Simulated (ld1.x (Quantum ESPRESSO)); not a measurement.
# Barium: generating and testing a TM potential, part 2 of 2

Aim: build the potential from the settings below, then test how well it stands in for the atom: other configurations, scattering, ghost states and the plane-wave cutoff that it needs.

ld1.x (Quantum ESPRESSO) 7.5; PBE, scalar-relativistic. Earlier steps stand in the parts before.

## (3) Configuration tests

Contents of Ba.test.in:

```
 &input
   title='Ba', zed=56., rel=1, dft='PBE', iswitch=2,
   config='[Xe] 5d0 6s2 6p0'
 /
 &test
   file_pseudo='Ba.UPF', nconf=8,
   configts(1)='5d0 6s2 6p0',
   configts(2)='5d0 6s1 6p0',
   configts(3)='5d0 6s1.5 6p0',
   configts(4)='5d0 6s1 6p1',
   configts(5)='5d0.5 6s1.5 6p0',
   configts(6)='5d1 6s0 6p0',
   configts(7)='5d0 6s0 6p1',
   configts(8)='5d0 6s0 6p2'
 /
```

Launch:

```sh
$ ld1.x < Ba.test.in > Ba.test.out
```

Ba.test.out, the pseudopotential blocks, each with the warnings that came before it:

```text
     ---------------------- Testing the pseudopotential ----------------------

     Ba
     scalar relativistic calculation

     atomic number is 56.00   valence charge is  2.00
     dft =PBE   lsd =0 sic =0 latt =0  beta=0.20 tr2=1.0E-14
     mesh =1251 r(mesh) =  99.44933 xmin = -7.00 dx = 0.01250

     n l     nl             e AE (Ry)        e PS (Ry)    De AE-PS (Ry)
     3 2     5D   1( 0.00)       -0.14835       -0.14835       -0.00000
     1 0     6S   1( 2.00)       -0.23738       -0.23738        0.00000
     2 1     6P   1( 0.00)       -0.09137       -0.09137       -0.00000

     eps = 7.6E-15  iter =  3

     Etot =  -16271.136493 Ry,   -8135.568246 Ha, -221380.089881 eV
     Etotps =   -11.862587 Ry,      -5.931293 Ha,    -161.398713 eV

     Ekin =       0.247132 Ry,       0.123566 Ha,       3.362408 eV
     Encl =      -1.914865 Ry,      -0.957432 Ha,     -26.053061 eV
     Ehrt =       0.750939 Ry,       0.375470 Ha,      10.217049 eV
     Ecxc =     -11.314096 Ry,      -5.657048 Ha,    -153.936114 eV
     (Ecc =     -10.729702 Ry,      -5.364851 Ha,    -145.985030 eV)
     Epseu=       0.368302 Ry,       0.184151 Ha,       5.011006 eV

     ---------------------- End of pseudopotential test ----------------------

     Warning: n=2, l=1 expected 0 nodes, found 1
     ---------------------- Testing the pseudopotential ----------------------

     Ba
     scalar relativistic calculation

     atomic number is 56.00   valence charge is  2.00
     dft =PBE   lsd =0 sic =0 latt =0  beta=0.20 tr2=1.0E-14
     mesh =1251 r(mesh) =  99.44933 xmin = -7.00 dx = 0.01250

     n l     nl             e AE (Ry)        e PS (Ry)    De AE-PS (Ry)
     3 2     5D   1( 0.00)       -0.51980       -0.52326        0.00346
     1 0     6S   1( 1.00)       -0.55743       -0.55913        0.00170
     2 1     6P   1( 0.00)       -0.36654       -0.46287        0.09634  !

     eps = 8.5E-15  iter =  6

     Etot =  -16270.742401 Ry,   -8135.371201 Ha, -221374.727994 eV
     Etotps =   -11.467850 Ry,      -5.733925 Ha,    -156.028048 eV
     dEtot_ae =       0.394091 Ry
     dEtot_ps =       0.394737 Ry,   Delta E=      -0.000645 Ry

     Ekin =       0.161426 Ry,       0.080713 Ha,       2.196310 eV
     Encl =      -1.048987 Ry,      -0.524493 Ha,     -14.272192 eV
     Ehrt =       0.207357 Ry,       0.103678 Ha,       2.821236 eV
     Ecxc =     -11.037111 Ry,      -5.518555 Ha,    -150.167543 eV
     (Ecc =     -10.729702 Ry,      -5.364851 Ha,    -145.985030 eV)
     Epseu=       0.249465 Ry,       0.124732 Ha,       3.394141 eV

     ---------------------- End of pseudopotential test ----------------------

     ---------------------- Testing the pseudopotential ----------------------

     Ba
     scalar relativistic calculation

     atomic number is 56.00   valence charge is  2.00
     dft =PBE   lsd =0 sic =0 latt =0  beta=0.20 tr2=1.0E-14
     mesh =1251 r(mesh) =  99.44933 xmin = -7.00 dx = 0.01250

     n l     nl             e AE (Ry)        e PS (Ry)    De AE-PS (Ry)
     3 2     5D   1( 0.00)       -0.32586       -0.32699        0.00113
     1 0     6S   1( 1.50)       -0.39253       -0.39300        0.00047
     2 1     6P   1( 0.00)       -0.22389       -0.24446        0.02057  !

     eps = 9.4E-15  iter =  7

     Etot =  -16270.979487 Ry,   -8135.489744 Ha, -221377.953717 eV
     Etotps =   -11.705469 Ry,      -5.852734 Ha,    -159.261018 eV
     dEtot_ae =       0.157005 Ry
     dEtot_ps =       0.157118 Ry,   Delta E=      -0.000112 Ry

     Ekin =       0.213013 Ry,       0.106507 Ha,       2.898191 eV
     Encl =      -1.505714 Ry,      -0.752857 Ha,     -20.486288 eV
     Ehrt =       0.445118 Ry,       0.222559 Ha,       6.056139 eV
     Ecxc =     -11.180362 Ry,      -5.590181 Ha,    -152.116576 eV
     (Ecc =     -10.729702 Ry,      -5.364851 Ha,    -145.985030 eV)
     Epseu=       0.322476 Ry,       0.161238 Ha,       4.387516 eV

     ---------------------- End of pseudopotential test ----------------------

     BEWARE! Errors in PS-KS equations
     Warning: n=1, l=0 expected 0 nodes, found 1
     ---------------------- Testing the pseudopotential ----------------------

     Ba
     scalar relativistic calculation

     atomic number is 56.00   valence charge is  2.00
     dft =PBE   lsd =0 sic =0 latt =0  beta=0.20 tr2=1.0E-14
     mesh =1251 r(mesh) =  99.44933 xmin = -7.00 dx = 0.01250

     n l     nl             e AE (Ry)        e PS (Ry)    De AE-PS (Ry)
     3 2     5D   1( 0.00)       -0.20816       -0.21232        0.00416
     1 0     6S   1( 1.00)       -0.27994       -0.36251        0.08257  !
     2 1     6P   1( 1.00)       -0.12773       -0.13254        0.00481

     eps = 7.8E-15  iter = 18

     Etot =  -16270.987348 Ry,   -8135.493674 Ha, -221378.060664 eV
     Etotps =   -11.224754 Ry,      -5.612377 Ha,    -152.720558 eV
     dEtot_ae =       0.149145 Ry
     dEtot_ps =       0.637833 Ry,   Delta E=      -0.488688 Ry

     Ekin =      -0.495052 Ry,      -0.247526 Ha,      -6.735528 eV
     Encl =       0.000000 Ry,       0.000000 Ha,       0.000000 eV
     Ehrt =       0.000000 Ry,       0.000000 Ha,       0.000000 eV
     Ecxc =     -10.729702 Ry,      -5.364851 Ha,    -145.985030 eV
     (Ecc =     -10.729702 Ry,      -5.364851 Ha,    -145.985030 eV)

     ---------------------- End of pseudopotential test ----------------------

     ---------------------- Testing the pseudopotential ----------------------

     Ba
     scalar relativistic calculation

     atomic number is 56.00   valence charge is  2.00
     dft =PBE   lsd =0 sic =0 latt =0  beta=0.20 tr2=1.0E-14
     mesh =1251 r(mesh) =  99.44933 xmin = -7.00 dx = 0.01250

     n l     nl             e AE (Ry)        e PS (Ry)    De AE-PS (Ry)
     3 2     5D   1( 0.50)       -0.12135       -0.11765       -0.00370
     1 0     6S   1( 1.50)       -0.21974       -0.22000        0.00026
     2 1     6P   1( 0.00)       -0.08168       -0.08168        0.00000

     eps = 4.4E-15  iter =  7

     Etot =  -16271.089625 Ry,   -8135.544812 Ha, -221379.452209 eV
     Etotps =   -11.814547 Ry,      -5.907273 Ha,    -160.745100 eV
     dEtot_ae =       0.046868 Ry
     dEtot_ps =       0.048040 Ry,   Delta E=      -0.001172 Ry

     Ekin =       0.670881 Ry,       0.335440 Ha,       9.127797 eV
     Encl =      -2.116142 Ry,      -1.058071 Ha,     -28.791580 eV
     Ehrt =       0.777183 Ry,       0.388591 Ha,      10.574109 eV
     Ecxc =     -11.408157 Ry,      -5.704079 Ha,    -155.215885 eV
     (Ecc =     -10.729702 Ry,      -5.364851 Ha,    -145.985030 eV)
     Epseu=       0.261689 Ry,       0.130844 Ha,       3.560459 eV

     ---------------------- End of pseudopotential test ----------------------

     ---------------------- Testing the pseudopotential ----------------------

     Ba
     scalar relativistic calculation

     atomic number is 56.00   valence charge is  2.00
     dft =PBE   lsd =0 sic =0 latt =0  beta=0.20 tr2=1.0E-14
     mesh =1251 r(mesh) =  99.44933 xmin = -7.00 dx = 0.01250

     n l     nl             e AE (Ry)        e PS (Ry)    De AE-PS (Ry)
     3 2     5D   1( 1.00)       -0.43498       -0.42715       -0.00783  !
     1 0     6S   1( 0.00)       -0.49762       -0.49881        0.00119
     2 1     6P   1( 0.00)       -0.32008       -0.32008        0.00000

     eps = 5.4E-18  iter =  7

     Etot =  -16270.692287 Ry,   -8135.346143 Ha, -221374.046153 eV
     Etotps =   -11.413177 Ry,      -5.706589 Ha,    -155.284188 eV
     dEtot_ae =       0.444206 Ry
     dEtot_ps =       0.449409 Ry,   Delta E=      -0.005203 Ry

     Ekin =       1.167733 Ry,       0.583867 Ha,      15.887821 eV
     Encl =      -1.556373 Ry,      -0.778186 Ha,     -21.175530 eV
     Ehrt =       0.274021 Ry,       0.137011 Ha,       3.728249 eV
     Ecxc =     -11.298559 Ry,      -5.649280 Ha,    -153.724728 eV
     (Ecc =     -10.729702 Ry,      -5.364851 Ha,    -145.985030 eV)

     ---------------------- End of pseudopotential test ----------------------

     BEWARE! Errors in PS-KS equations
     ---------------------- Testing the pseudopotential ----------------------

     Ba
     scalar relativistic calculation

     atomic number is 56.00   valence charge is  2.00
     dft =PBE   lsd =0 sic =0 latt =0  beta=0.20 tr2=1.0E-14
     mesh =1251 r(mesh) =  99.44933 xmin = -7.00 dx = 0.01250

     n l     nl             e AE (Ry)        e PS (Ry)    De AE-PS (Ry)
     3 2     5D   1( 0.00)       -0.57754       -0.75081        0.17326  !
     1 0     6S   1( 0.00)       -0.60009       -0.60009        0.00000
     2 1     6P   1( 1.00)       -0.40920       -0.40920        0.00000

     eps = 1.1E-30  iter =  3

     Etot =  -16270.551345 Ry,   -8135.275673 Ha, -221372.128542 eV
     Etotps =   -11.138898 Ry,      -5.569449 Ha,    -151.552434 eV
     dEtot_ae =       0.585148 Ry
     dEtot_ps =       0.723688 Ry,   Delta E=      -0.138541 Ry

     Ekin =      -0.409197 Ry,      -0.204598 Ha,      -5.567404 eV
     Encl =       0.000000 Ry,       0.000000 Ha,       0.000000 eV
     Ehrt =       0.000000 Ry,       0.000000 Ha,       0.000000 eV
     Ecxc =     -10.729702 Ry,      -5.364851 Ha,    -145.985030 eV
     (Ecc =     -10.729702 Ry,      -5.364851 Ha,    -145.985030 eV)

     ---------------------- End of pseudopotential test ----------------------

     BEWARE! Errors in PS-KS equations
     ---------------------- Testing the pseudopotential ----------------------

     Ba
     scalar relativistic calculation

     atomic number is 56.00   valence charge is  2.00
     dft =PBE   lsd =0 sic =0 latt =0  beta=0.20 tr2=1.0E-14
     mesh =1251 r(mesh) =  99.44933 xmin = -7.00 dx = 0.01250

     n l     nl             e AE (Ry)        e PS (Ry)    De AE-PS (Ry)
     3 2     5D   1( 0.00)       -0.26249       -0.34124        0.07875  !
     1 0     6S   1( 0.00)       -0.31598       -0.31598        0.00000
     2 1     6P   1( 2.00)       -0.15757       -0.15757        0.00000

     eps = 1.1E-30  iter =  3

     Etot =  -16270.832147 Ry,   -8135.416073 Ha, -221375.949044 eV
     Etotps =   -11.044833 Ry,      -5.522416 Ha,    -150.272603 eV
     dEtot_ae =       0.304346 Ry
     dEtot_ps =       0.817754 Ry,   Delta E=      -0.513408 Ry

     Ekin =      -0.315131 Ry,      -0.157565 Ha,      -4.287573 eV
     Encl =       0.000000 Ry,       0.000000 Ha,       0.000000 eV
     Ehrt =       0.000000 Ry,       0.000000 Ha,       0.000000 eV
     Ecxc =     -10.729702 Ry,      -5.364851 Ha,    -145.985030 eV
     (Ecc =     -10.729702 Ry,      -5.364851 Ha,    -145.985030 eV)

     ---------------------- End of pseudopotential test ----------------------
```

3 tests gave no usable energy difference (5d0 6s1 6p1; 5d0 6s0 6p1; 5d0 6s0 6p2).

Energies count from the reference configuration 5d0 6s2 6p0; the error is all-electron less pseudo. A star marks tests that logged a warning. The frozen-core shift comes from a second all-electron run, not shown, with the core orbitals held at their reference shape; it is that run's ΔE less the relaxed one.

| valence configuration | charge | ΔE all-electron (eV) | error AE − PS (meV) | frozen-core shift (meV) |
| --- | --- | --- | --- | --- |
| 5d0 6s1 6p0 * | +1 | 5.362 | -8.8 | +13 |
| 5d0 6s1.5 6p0 | +0.5 | 2.136 | -1.5 | +2.1 |
| 5d0.5 6s1.5 6p0 | 0 | 0.638 | -16 | +8.8 |
| 5d1 6s0 6p0 | +1 | 6.044 | -71 | +20 |

## (4) Does it scatter like the atom?

Taken from the files of the generation run. The phase is arctan(r·u′/u) with u = r·R, unwrapped, with energies in Ry. A pole is an energy at which the radial function vanishes at the test radius. The pseudo phase is shifted by a multiple of π to meet the all-electron one at the reference energy. Levels narrower than the energy grid can be missing from the poles. Where the grid stepped over a known ghost or core level, its pole and its step of π were put in at the level's energy. The last column is the largest difference on the grid between −1 and +1 Ry.

| channel | radius (bohr) | reference (Ry) | poles AE | poles PS | window around the reference with phases within 0.05 rad (Ry) | largest difference near zero (rad) |
| --- | --- | --- | --- | --- | --- | --- |
| s | 4.57 | -0.24 | 0.44, 3.44 | -1.21, 0.42, 2.44 | -1.2 to 1.0 | 0.030 |
| p | 4.57 | -0.09 | -1.36, 1.01, 4.17 | -0.10, 1.30, 4.01 | -0.1 to 0.0 | 3.119 |
| d | 4.57 | -0.15 | 0.05, 2.12 | 0.05, 2.08 | below 3.1 | 0.043 |

Phases (rad) along the scan:

| E (Ry) | p AE | p PS | d AE | d PS |
| --- | --- | --- | --- | --- |
| -2.00 | 1.398 | 1.402 | 1.411 | 1.411 |
| -1.52 | 1.338 | 1.372 | 1.385 | 1.385 |
| -1.04 | -1.797 | 1.319 | 1.339 | 1.339 |
| -0.56 | -1.918 | 1.199 | 1.211 | 1.211 |
| -0.08 | -2.512 | -2.509 | -1.299 | -1.299 |
| 0.40 | -4.409 | -4.308 | -1.835 | -1.836 |
| 0.88 | -4.679 | -4.618 | -2.975 | -3.018 |
| 1.36 | -4.791 | -4.723 | -4.477 | -4.486 |
| 1.84 | -4.929 | -4.801 | -4.660 | -4.666 |
| 2.32 | -5.656 | -4.930 | -4.744 | -4.752 |
| 2.80 | -7.544 | -6.126 | -4.828 | -4.845 |
| 3.28 | -7.745 | -7.678 | -5.021 | -5.121 |
| 3.76 | -7.815 | -7.816 | -6.997 | -7.367 |
| 4.24 | -7.859 | -7.887 | -7.675 | -7.719 |
| 4.72 | -7.899 | -7.973 | -7.781 | -7.802 |

## (5) Plane-wave convergence, by spherical Bessel functions

This step uses the generator's waves and projectors in a separate script. Basis: spherical Bessel functions vanishing at 20 bohr, q² up to the cutoff; potential fixed at the reference.

All-electron valence levels (Ry): 6s -0.2374, 6p -0.0914, 5d -0.1484. The lowest levels of each channel (Ry) by cutoff; the last column sums, over occupied levels, occupation times the distance from the level at 400 Ry. A positive value at high cutoff is not a bound level.

| cutoff (Ry) | s #1 | s #2 | p #1 | p #2 | d #1 | f #1 | Σ f·Δε (mRy) |
| --- | --- | --- | --- | --- | --- | --- | --- |
| 6 | -1.1225 | -0.2371 | -0.0915 | 0.0464 | -0.1247 | 0.0821 | 0.6 |
| 8 | -1.2084 | -0.2373 | -0.0915 | -0.0530 | -0.1437 | 0.0821 | 0.1 |
| 10 | -1.2147 | -0.2374 | -0.0939 | -0.0903 | -0.1473 | 0.0821 | 0.1 |
| 400 | -1.2154 | -0.2374 | -0.1024 | -0.0913 | -0.1484 | 0.0821 | 0.0 |

The sum stays within 10 mRy from 6 Ry or less and within 1 mRy from 6 Ry or less. The sum leaves out empty levels, which can need more. Ghost test: ghost states, bound below the all-electron valence or empty levels of the same l: s at -16.5 eV, p at -1.39 eV.

## (6) What came out

The summary covers parts 1 to 2.

| quantity | value |
| --- | --- |
| cutoffs for 10 and 1 mRy, occupied levels | 6 Ry or less and 6 Ry or less |
| bound ghosts | s at -16.54 eV, p at -1.39 eV |
| largest test error (AE − PS) | -71 meV, for 5d1 6s0 6p0 (3 tests unsolved) |
| largest phase difference near zero energy, channels read | 3.119 rad |

What this shows: It has a bound ghost (s, p), a state that the atom doesn't have, and that rules the file out. The worst unpolarised test, 5d1 6s0 6p0, is off by 71 meV on 6.0 eV; by total energies transferability rates as fair where solved. Of the tests 3 gave no usable energy difference, which is a warning in itself. By its cutoff, 6 Ry or less for the looser tolerance, it is soft on the atom at that tolerance. That counts occupied waves only; other projectors can need more. Of the channels read, p scatters worst near zero energy, by up to 3.12 rad. A step near π is an extra or missing state, not a misfit of shape. The pseudo curves have poles with no partner nearby in the atom's: s at -1.21 Ry, p at -0.10 Ry.

Timing: the run behind this took 2.5 s of wall time on one thread of Arm Neoverse V1. The machine was shared, so the time is rough.
